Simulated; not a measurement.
# NaH: what a guessed cell relaxes into

The task: take a trial cell of NaH to zero force and stress.

Program: an electronic-structure code. Level of theory: DFT PBE, scalar-relativistic, plane waves, PAW. These are calculated values, not measurements.

### 1 The structure to begin with

It takes space group Amm2 (No. 38, orthorhombic). Conventional cell: a = 3.222 Å, b = 4.128 Å, c = 5.377 Å, α = 90.00°, β = 90.00°, γ = 90.00°. Na (site symmetry mm2) is surrounded by 3 H at 2.05 to 2.16 Å. Around H (site symmetry mm2) lie 3 Na at 2.05 to 2.16 Å.

As a file:

```xyz
2
Lattice="3.2225 0.0000 0.0000 0.0000 2.0642 2.6885 0.0000 -2.0642 2.6885" Properties=species:S:1:pos:R:3 pbc="T T T"
Na    1.6112    0.0000    3.1223
H     1.6112    0.0000    1.0739
```

The cell is invented: random cell by space group and Wyckoff sites (Amm2, No. 38). The dimensions are guesses.

### 2 The guess as it stands, on a coarse mesh

File input.yaml:

```yaml
crystal:
  lattice:
    - [3.22248768, 0.0, 0.0]
    - [0.0, 2.06420959, 2.68852935]
    - [0.0, -2.06420959, 2.68852935]
  atoms:
    - { symbol: Na, position: [0.5, 0.58067558, 0.58067558] }
    - { symbol: H, position: [0.5, 0.19972207, 0.19972207] }
basis:
  ecutwfc: 420
kpoints:
  mp_grid: { grid: [6, 6, 6] }
hamiltonian:
  xc: pbe
scf:
  occupations: { method: gaussian, width: 0.1 }
  lower_state_search: "off"
output:
  forces: true
  stress: true
  eigenvalues: true
```

Command:

```console
$ dft run input.yaml --threads 1 --pin off --max-ram 2048MiB --backend cpu --events-out ev --progress --plain --runs-dir out
```

The log of the run, cut to the lines that bear on the results:

```text
Warning: RAYON_NUM_THREADS=1 ignored (pool sized by the plan → 1); use --threads N
[...]
Pseudopotentials: kind: paw
Pseudopotential: Na, paw, valence charge 9, recommended cutoff 420 eV (normal), Na.paw
Pseudopotential: H, paw, valence charge 1, recommended cutoff 420 eV (normal), H.paw
Functional definition: PBE
[...]
Crystal: 2 atoms, lattice volume = 35.768 Å³
Basis set: ecut = 420 eV, 713 PW (Γ), exchange–correlation on 48×48×48 points (8 copies of the dense FFT grid, shifted against one another)
Bands: 9, of which v1, the nominal top of the filled ones, is band 5 counted from 1 (4 counted from 0)
Symmetry: 4 space group operations
Space group: Amm2 (ITA 38), of the structure as read, at distance tolerance 3.3e-5 Å
[...]
SCF iter   6: F=-1502.224946 eV  HF=-1502.224946 eV  |F-HF|=7.77e-10  |Δ(HF+E_count)|=   3.40e-8  Δρ=2.31e-6  dr2=9.72e-10  ethr=1.79e-10  ⟨swp⟩=2.0  Hψ=1506  notcnv=0
[...]
SCF converged after 6 iterations
Free energy (F): -1502.224946 eV
[...]
E sigma→0 (E₀):  -1502.224946 eV
Fermi energy:    1.598198 eV
[...]
--- Forces (eV/Å), atoms counted from 1 ---
  atom   1  Na     0.00000000     0.00000000     0.22687678
  atom   2  H      0.00000000     0.00000000    -0.22687128
[...]
--- Stress (GPa, compression-positive) ---
        4.054622       0.000000       0.000000
        0.000000      -1.319142       0.000000
        0.000000       0.000000       2.403688
  P = ⅓ Tr σ = 1.7131 GPa (17.131 kbar)
--- Band table (eV; the first three rows and the last of 52) ---
  k-point 0: bands = ["-50.7106", "-22.6895", "-22.5776", "-22.5482", "-3.0985", "6.6376", "10.9461", "12.1386", "12.5975"]
[...]
```

Run time: 1.4 s. Hardware: 1 thread of Arm Neoverse V2, shared host; peak memory 0.34 GiB.

Read-out: pressure 1.7 GPa, largest force 0.23 eV/Å, gap on this mesh 2.08 eV. A cheap, loose relaxation comes first.

### 3 Rough relaxation on the coarse mesh

Edit input.yaml of step 2 so:

```diff
@@ -21 +21,6 @@
   eigenvalues: true
+relax:
+  adjacent_minimum: "off"
+  f_tol: 0.04
+  max_steps: 70
+  cell: { stress_tol: 0.4 }
```

Command:

```console
$ dft run input.yaml --threads 1 --pin off --max-ram 2048MiB --backend cpu --events-out ev --progress --plain --runs-dir out
```

The log of the run:

```text
Warning: RAYON_NUM_THREADS=1 ignored (pool sized by the plan → 1); use --threads N
Engine: dft, aarch64-unknown-linux-gnu
[... 4 set-up lines as earlier in the session ...]
  parameter kappa = 0.804
  parameter beta = 0.06672455060314922
  exchange = pbe_x(kappa = kappa, mu = beta*pi^2/3)
  correlation = pbe_c(beta = beta)
Crystal: 2 atoms, lattice volume = 35.768 Å³
Basis set: ecut = 420 eV, 713 PW (Γ), exchange–correlation on 48×48×48 points (8 copies of the dense FFT grid, shifted against one another)
Bands: 9, of which v1, the nominal top of the filled ones, is band 5 counted from 1 (4 counted from 0)
[... 2 set-up lines as earlier in the session ...]
k-points: 52 of 216 (time reversal used)
Non-local potential: Na, projectors of the file, l = 0: 3, l = 1: 2, l = 2: 1
Non-local potential: H, projectors of the file, l = 0: 2, l = 1: 1
PAW form: soft (Blöchl's): semilocal exchange-correlation on the pseudo side does not see the compensation charge
PAW one-centre angular grid: Na, 110 points (default); XC on 64 Gauss nodes
PAW one-centre angular grid: H, 110 points (default); XC on 64 Gauss nodes
Initial density: superposition of atomic densities (neutral atoms: chi_scale 0, normalization atom), corrected by the library's trained network
Initial wavefunctions: pseudopotential atomic-orbital guess
Functional: x = pbe(κ = 0.804, μ = 0.2195149727645171), c = pbe(β = 0.06672455060314922)
SCF iter   1: F=—  HF=-1502.224193 eV  |F-HF|=—  |Δ(HF+E_count)|=         —  Δρ=1.18e-3  dr2=7.58e-4  ethr=1.77e-3  ⟨swp⟩=5.0  Hψ=2996  notcnv=0
preconditioner: auto → none  [insulator: Δε(μ)=2.057 eV  Ē_g=9.750 eV  σ=0.100 eV  W_gap=1.00  n_scr=6 (ndim 8)  ℏωp=8.8 eV  f_vac=0.119  D(μ)=0.00/eV (n_scr^D=0)  ε∞_Penn≈1.8]
SCF iter   2: F=—  HF=-1502.224634 eV  |F-HF|=—  |Δ(HF+E_count)|=   4.41e-4  Δρ=6.82e-4  dr2=2.26e-4  ethr=7.58e-6  ⟨swp⟩=2.4  Hψ=1095  notcnv=0
SCF iter   3: F=—  HF=-1502.224993 eV  |F-HF|=—  |Δ(HF+E_count)|=   3.59e-4  Δρ=3.55e-4  dr2=2.07e-5  ethr=2.26e-6  ⟨swp⟩=3.0  Hψ=728  notcnv=0
SCF iter   4: F=—  HF=-1502.224946 eV  |F-HF|=—  |Δ(HF+E_count)|=   4.68e-5  Δρ=6.96e-5  dr2=6.89e-7  ethr=2.07e-7  ⟨swp⟩=2.0  Hψ=708  notcnv=0
iter 5 did not close the SCF: its close was put off for the readings that it lacked (scf_convergence_deferred on its scf_iter line)
SCF iter   5: F=-1502.224946 eV  HF=-1502.224946 eV  |F-HF|=2.42e-8  |Δ(HF+E_count)|=   2.39e-7  Δρ=9.43e-6  dr2=1.79e-8  ethr=6.89e-9  ⟨swp⟩=2.0  Hψ=711  notcnv=0
SCF iter   6: F=-1502.224946 eV  HF=-1502.224946 eV  |F-HF|=7.77e-10  |Δ(HF+E_count)|=   3.40e-8  Δρ=2.31e-6  dr2=9.72e-10  ethr=1.79e-10  ⟨swp⟩=2.0  Hψ=1506  notcnv=0
SCF 1 converged in 6 iterations: F = -1502.224946 eV  dr2 = 9.72e-10
relax step   1: F+E_penalty+E_count = -1502.22494611 eV  Δ(F+E_penalty+E_count) = +0.000e0 eV  max|allowed force component| = 2.269e-1 eV/Å  Δτ_max = 0.0000 Å  P = +1.713 GPa  Ω = 35.768 Å³  (6 SCF iters, dr2 threshold 1.00e-7 eV, accepted)
Crystal: 2 atoms, lattice volume = 37.595 Å³
Basis set: ecut = 420 eV, 741 PW (Γ), exchange–correlation on 48×48×48 points (8 copies of the dense FFT grid, shifted against one another)
Initial density: handed on by an earlier stage of this run
Initial wavefunctions: those handed on with the density
iter 1 solved again at ethr=5.02e-5 eV; its pass at ethr=3.10e-3 eV (dr2=5.02e-3 eV) is discarded
SCF iter   1: F=—  HF=-1502.276488 eV  |F-HF|=—  |Δ(HF+E_count)|=         —  Δρ=3.66e-3  dr2=5.03e-3  ethr=5.02e-5  ⟨swp⟩=1.0  Hψ=4402  notcnv=0
preconditioner: auto → none  [insulator: Δε(μ)=2.108 eV  Ē_g=9.555 eV  σ=0.100 eV  W_gap=1.00  n_scr=6 (ndim 8)  ℏωp=8.6 eV  f_vac=0.182  D(μ)=0.00/eV (n_scr^D=0)  ε∞_Penn≈1.8]
SCF iter   2: F=—  HF=-1502.275832 eV  |F-HF|=—  |Δ(HF+E_count)|=   6.56e-4  Δρ=1.54e-3  dr2=7.61e-4  ethr=5.02e-5  ⟨swp⟩=1.3  Hψ=485  notcnv=0
SCF iter   3: F=—  HF=-1502.275900 eV  |F-HF|=—  |Δ(HF+E_count)|=   6.79e-5  Δρ=1.81e-4  dr2=6.86e-6  ethr=7.61e-6  ⟨swp⟩=2.0  Hψ=520  notcnv=0
SCF iter   4: F=—  HF=-1502.275873 eV  |F-HF|=—  |Δ(HF+E_count)|=   2.61e-5  Δρ=4.92e-5  dr2=6.63e-7  ethr=6.86e-8  ⟨swp⟩=2.0  Hψ=624  notcnv=0
SCF iter   5: F=-1502.275875 eV  HF=-1502.275875 eV  |F-HF|=4.14e-8  |Δ(HF+E_count)|=   1.88e-6  Δρ=1.36e-5  dr2=3.88e-8  ethr=2.00e-9  ⟨swp⟩=6.3  Hψ=2578  notcnv=0
SCF 2 converged in 5 iterations: F = -1502.275875 eV  dr2 = 3.88e-8
relax step   2: F+E_penalty+E_count = -1502.27587536 eV  Δ(F+E_penalty+E_count) = -5.093e-2 eV  max|allowed force component| = 4.345e-4 eV/Å  Δτ_max = 0.0440 Å  P = +1.124 GPa  Ω = 37.595 Å³  energy of the carried Pulay correction = -5.873e-4 eV  (5 SCF iters, dr2 threshold 2.00e-7 eV, accepted)
Crystal: 2 atoms, lattice volume = 39.560 Å³
Basis set: ecut = 420 eV, 769 PW (Γ), exchange–correlation on 48×48×48 points (8 copies of the dense FFT grid, shifted against one another)
iter 1 solved again at ethr=1.31e-5 eV; its pass at ethr=3.10e-3 eV (dr2=1.31e-3 eV) is discarded
SCF iter   1: F=—  HF=-1502.300846 eV  |F-HF|=—  |Δ(HF+E_count)|=         —  Δρ=1.49e-3  dr2=1.31e-3  ethr=1.31e-5  ⟨swp⟩=2.1  Hψ=4365  notcnv=0
preconditioner: auto → none  [insulator: Δε(μ)=2.171 eV  Ē_g=9.382 eV  σ=0.100 eV  W_gap=1.00  n_scr=6 (ndim 8)  ℏωp=8.3 eV  f_vac=0.218  D(μ)=0.00/eV (n_scr^D=0)  ε∞_Penn≈1.8]
SCF iter   2: F=—  HF=-1502.301194 eV  |F-HF|=—  |Δ(HF+E_count)|=   3.47e-4  Δρ=5.02e-4  dr2=1.52e-4  ethr=1.31e-5  ⟨swp⟩=2.0  Hψ=593  notcnv=0
SCF iter   3: F=—  HF=-1502.301440 eV  |F-HF|=—  |Δ(HF+E_count)|=   2.47e-4  Δρ=1.64e-4  dr2=1.11e-5  ethr=1.52e-6  ⟨swp⟩=2.0  Hψ=520  notcnv=0
SCF iter   4: F=—  HF=-1502.301478 eV  |F-HF|=—  |Δ(HF+E_count)|=   3.76e-5  Δρ=4.03e-5  dr2=4.11e-7  ethr=1.11e-7  ⟨swp⟩=3.0  Hψ=684  notcnv=0
SCF iter   5: F=-1502.301478 eV  HF=-1502.301478 eV  |F-HF|=4.23e-8  |Δ(HF+E_count)|=   4.69e-7  Δρ=5.57e-6  dr2=1.49e-8  ethr=2.00e-9  ⟨swp⟩=6.0  Hψ=2567  notcnv=0
SCF 3 converged in 5 iterations: F = -1502.301478 eV  dr2 = 1.49e-8
relax step   3: F+E_penalty+E_count = -1502.30147823 eV  Δ(F+E_penalty+E_count) = -2.560e-2 eV  max|allowed force component| = 2.212e-2 eV/Å  Δτ_max = 0.0040 Å  P = +0.845 GPa  Ω = 39.560 Å³  energy of the carried Pulay correction = -1.187e-3 eV  (5 SCF iters, dr2 threshold 2.00e-7 eV, accepted)
[... from here on, the SCF cycles and remarks between the steps are left out ...]
relax step   4: F+E_penalty+E_count = -1502.31926881 eV  Δ(F+E_penalty+E_count) = -1.779e-2 eV  max|allowed force component| = 2.723e-2 eV/Å  Δτ_max = 0.0170 Å  P = +0.452 GPa  Ω = 41.910 Å³  energy of the carried Pulay correction = -1.865e-3 eV  (5 SCF iters, dr2 threshold 2.00e-7 eV, accepted)
relax step   5: F+E_penalty+E_count = -1502.33785214 eV  Δ(F+E_penalty+E_count) = -1.858e-2 eV  max|allowed force component| = 2.777e-2 eV/Å  Δτ_max = 0.0596 Å  P = +0.182 GPa  Ω = 44.289 Å³  energy of the carried Pulay correction = -2.512e-3 eV  (5 SCF iters, dr2 threshold 2.00e-7 eV, accepted)
relax step   6: F+E_penalty+E_count = -1502.34817784 eV  Δ(F+E_penalty+E_count) = -1.033e-2 eV  max|allowed force component| = 5.248e-2 eV/Å  Δτ_max = 0.0609 Å  P = -0.126 GPa  Ω = 45.703 Å³  energy of the carried Pulay correction = -2.878e-3 eV  (5 SCF iters, dr2 threshold 2.00e-7 eV, accepted)
relax step   7: F+E_penalty+E_count = -1502.35177769 eV  Δ(F+E_penalty+E_count) = -3.600e-3 eV  max|allowed force component| = 5.210e-4 eV/Å  Δτ_max = 0.0082 Å  P = -0.055 GPa  Ω = 45.070 Å³  energy of the carried Pulay correction = -2.715e-3 eV  (4 SCF iters, dr2 threshold 2.00e-7 eV, accepted)
relax step   8: F+E_penalty+E_count = -1502.37145288 eV  Δ(F+E_penalty+E_count) = -1.968e-2 eV  max|allowed force component| = 2.658e-3 eV/Å  Δτ_max = 0.0000 Å  P = +0.508 GPa  Ω = 45.070 Å³  stress off target by 9.05e-1 GPa  SCF on the basis re-selected at this cell (its energy is not comparable with the rows above)  (7 SCF iters)
relax step   9: F+E_penalty+E_count = -1502.38267837 eV  Δ(F+E_penalty+E_count) = -1.123e-2 eV  max|allowed force component| = 9.775e-4 eV/Å  Δτ_max = 0.0159 Å  P = +0.316 GPa  Ω = 47.375 Å³  energy of the carried Pulay correction = -7.164e-4 eV  (5 SCF iters, dr2 threshold 2.00e-7 eV, accepted)
relax step  10: F+E_penalty+E_count = -1502.38798310 eV  Δ(F+E_penalty+E_count) = -5.305e-3 eV  max|allowed force component| = 1.238e-2 eV/Å  Δτ_max = 0.0027 Å  P = +0.120 GPa  Ω = 49.701 Å³  energy of the carried Pulay correction = -1.646e-3 eV  (5 SCF iters, dr2 threshold 2.00e-7 eV, accepted)
relax step  11: F+E_penalty+E_count = -1502.39025396 eV  Δ(F+E_penalty+E_count) = -2.271e-3 eV  max|allowed force component| = 5.194e-3 eV/Å  Δτ_max = 0.0059 Å  P = +0.031 GPa  Ω = 51.724 Å³  energy of the carried Pulay correction = -2.661e-3 eV  (6 SCF iters, accepted)
relax step  12: F+E_penalty+E_count = -1502.38986654 eV  Δ(F+E_penalty+E_count) = +3.874e-4 eV  max|allowed force component| = 1.618e-2 eV/Å  Δτ_max = 0.0067 Å  P = -0.052 GPa  Ω = 53.251 Å³  energy of the carried Pulay correction = -3.513e-3 eV  (6 SCF iters, accepted)
Basis set: ecut = 420 eV, 1039 PW (Γ), exchange–correlation on 60×50×50 points (8 copies of the dense FFT grid, shifted against one another)
iter 1 solved again at ethr=1.83e-6 eV; its pass at ethr=3.10e-3 eV (dr2=1.83e-4 eV) is discarded
SCF iter   1: F=—  HF=-1502.389217 eV  |F-HF|=—  |Δ(HF+E_count)|=         —  Δρ=8.28e-4  dr2=1.08e-4  ethr=1.83e-6  ⟨swp⟩=2.0  Hψ=4003  notcnv=0
preconditioner: auto → none  [insulator: Δε(μ)=2.499 eV  Ē_g=8.428 eV  σ=0.100 eV  W_gap=1.00  n_scr=8 (ndim 8)  ℏωp=7.2 eV  f_vac=0.363  D(μ)=0.00/eV (n_scr^D=0)  ε∞_Penn≈1.7]
SCF iter   2: F=—  HF=-1502.391231 eV  |F-HF|=—  |Δ(HF+E_count)|=   2.01e-3  Δρ=4.73e-4  dr2=4.09e-5  ethr=1.08e-6  ⟨swp⟩=2.0  Hψ=874  notcnv=0
SCF iter   3: F=—  HF=-1502.392813 eV  |F-HF|=—  |Δ(HF+E_count)|=   1.58e-3  Δρ=3.28e-4  dr2=1.87e-5  ethr=4.09e-7  ⟨swp⟩=2.0  Hψ=822  notcnv=0
SCF iter   4: F=—  HF=-1502.395834 eV  |F-HF|=—  |Δ(HF+E_count)|=   3.02e-3  Δρ=6.01e-5  dr2=4.22e-7  ethr=1.87e-7  ⟨swp⟩=2.0  Hψ=815  notcnv=0
SCF iter   5: F=—  HF=-1502.396072 eV  |F-HF|=—  |Δ(HF+E_count)|=   2.37e-4  Δρ=8.06e-6  dr2=5.86e-8  ethr=4.22e-9  ⟨swp⟩=2.0  Hψ=677  notcnv=0
SCF iter   6: F=—  HF=-1502.396072 eV  |F-HF|=—  |Δ(HF+E_count)|=   2.99e-7  Δρ=3.15e-6  dr2=8.55e-9  ethr=5.86e-10  ⟨swp⟩=2.0  Hψ=520  notcnv=0
SCF iter   7: F=—  HF=-1502.396072 eV  |F-HF|=—  |Δ(HF+E_count)|=   4.74e-8  Δρ=1.16e-6  dr2=1.45e-9  ethr=8.55e-11  ⟨swp⟩=2.0  Hψ=520  notcnv=0
SCF iter   8: F=-1502.396072 eV  HF=-1502.396072 eV  |F-HF|=1.33e-10  |Δ(HF+E_count)|=   2.61e-9  Δρ=3.19e-7  dr2=1.18e-10  ethr=1.28e-11  ⟨swp⟩=4.9  Hψ=1965  notcnv=0
SCF 13 converged in 8 iterations: F = -1502.396072 eV  dr2 = 1.18e-10
relax step  13: F+E_penalty+E_count = -1502.39607224 eV  Δ(F+E_penalty+E_count) = -6.206e-3 eV  max|allowed force component| = 1.609e-2 eV/Å  Δτ_max = 0.0000 Å  P = +0.040 GPa  Ω = 53.251 Å³  stress off target by 2.08e-1 GPa  SCF on the basis re-selected at this cell (its energy is not comparable with the rows above)  (8 SCF iters)
basis re-selected at this cell: Δ(F+E_penalty+E_count) = -6.206e-3 eV, ΔP = +0.092 GPa vs the last step (what re-selecting the basis moved, of the pressure what is left beyond the Pulay correction that the steps carried, after the strain that the cell walked since its last selection, with what the two solves' SCF thresholds leave and, on support functions, any second-order correction that the steps lacked; it is no measure of the basis error at this ecutwfc). The dense FFT grid was sized anew with the basis: this SCF ran on 30×25×25 points, the steps before it on 27×25×25, so part of this shift can come from that change (see relax.cell in the input reference). This SCF's stress stands 2.08e-1 GPa from its target on what of the cell is left free (relax.cell.stress_tol is 4.00e-1 GPa) and its largest allowed force component is 1.61e-2 eV/Å (relax.f_tol is 4.00e-2 eV/Å): within both
SCF converged after 8 iterations
Free energy (F): -1502.396072 eV
Harris-Foulkes:  -1502.396072 eV  (|F-HF|=1.33e-10)
Internal energy: -1502.396072 eV  (E = F + TS)
E sigma→0 (E₀):  -1502.396072 eV
Fermi energy:    -0.304791 eV
--- Per-component energies (eV) ---
  E_band       = -252.572218
  E_kinetic    = 133.831268
  E_local      = -1595.281487  (includes V_loc(G=0)·N_el)
  E_nonlocal   = 116.598911
  E_hartree    = 597.035167
  E_xc         = -47.845746
  E_vxc        = -61.490305  (∫ρ·V_xc dr)
  E_paw        = -263.572578  (= ΣΔE_a)
  E_vpaw       = -40.299648  (= ΣTr[D̂ρ^β])
  E_aug_tail   = -0.001188  (compensation charges beyond the density's cutoff)
  E_ewald      = -443.160419
  E_smearing   = -0.000000  (= −TS)
  E_closure    = -0.000000  (closes the sum)
  Σ components = -1502.396072   (vs F -1502.396072, Δ=0.00e0)
--- Forces (eV/Å), atoms counted from 1 ---
  atom   1  Na     0.00000000     0.00000000    -0.01609042
  atom   2  H      0.00000000     0.00000000     0.01608825
  max |Σ_I F_I| component: 2.17e-6 eV/Å
--- Stress (GPa, compression-positive) ---
        0.207809       0.000000       0.000000
        0.000000      -0.023804       0.000000
        0.000000       0.000000      -0.065472
  P = ⅓ Tr σ = 0.0395 GPa (0.395 kbar)
--- Band table (eV; the first three rows and the last of 52) ---
  k-point 0: bands = ["-52.0256", "-24.0219", "-23.8967", "-23.8949", "-3.7380", "3.6041", "5.5634", "9.6742", "10.8282"]
  k-point 1: bands = ["-52.0253", "-24.0210", "-23.9040", "-23.8980", "-3.4296", "3.5716", "5.9212", "7.6635", "9.8632"]
  k-point 2: bands = ["-52.0246", "-24.0192", "-23.9210", "-23.9017", "-2.6507", "2.9405", "6.3235", "6.9895", "8.9266"]
  k-point 51: bands = ["-52.0242", "-24.0206", "-23.9306", "-23.9022", "-1.8264", "3.6254", "4.3152", "4.7208", "9.1700"]
--- Relaxed structure (11 steps of the walk, 11 accepted, 2 SCFs on fresh bases) ---
  F+E_penalty+E_count = -1502.39607224 eV   max|allowed force component| = 1.609e-2 eV/Å   (the final SCF, on the basis selected at the relaxed cell)
  cell:  # Å, volume = 53.2512 Å³
    - [4.430185352391474, 0.0, 0.0]
    - [0.0, 1.8661639972230448, 3.2205329073022337]
    - [0.0, -1.8661639972230448, 3.2205329073022337]
  atoms:
    - { symbol: Na, position: [0.5, 0.5577095623995676, 0.5577095623995676] }
    - { symbol: H, position: [0.5, 0.2226880876004324, 0.2226880876004324] }
```

It took 28 s on 1 thread of Arm Neoverse V2, shared host; peak memory 0.37 GiB.

Relaxation path:

```
step  E - E(step 1) (eV/cell)  largest force component (eV/Å)  pressure (GPa)  volume (Å³)
   1                   0.0000                          0.2269            1.71        35.77
   2                  -0.0509                          0.0004            1.12        37.59
   3                  -0.0765                          0.0221            0.85        39.56
   4                  -0.0943                          0.0272            0.45        41.91
   5                  -0.1129                          0.0278            0.18        44.29
   6                  -0.1232                          0.0525           -0.13        45.70
   7                  -0.1268                          0.0005           -0.05        45.07
   8                  -0.1465                          0.0027            0.51        45.07
   9                  -0.1577                          0.0010            0.32        47.37
  10                  -0.1630                          0.0124            0.12        49.70
  11                  -0.1653                          0.0052            0.03        51.72
  12                  -0.1649                          0.0162           -0.05        53.25
  13                  -0.1711                          0.0161            0.04        53.25
```

Step 1 is the start. Steps 8, 13 each repeat the geometry before them on a plane-wave basis chosen anew, so the energy can jump there without any move.

Lengths and angles in the start's conventional setting:

|  | before | after | change |
| --- | --- | --- | --- |
| a (Å) | 3.222 | 4.430 | +37.5 % |
| b (Å) | 4.128 | 3.732 | -9.6 % |
| c (Å) | 5.377 | 6.441 | +19.8 % |
| volume (Å³/atom) | 17.88 | 26.63 | +48.9 % |
| shortest distance (Å) | 2.048 | 2.148 | +4.8 % |
| space group (0.01 Å) | Amm2 | Amm2 | same |

The run keeps the 4 symmetry operations of the start, so it could not have lowered the symmetry.

[end of part 1 of 3]
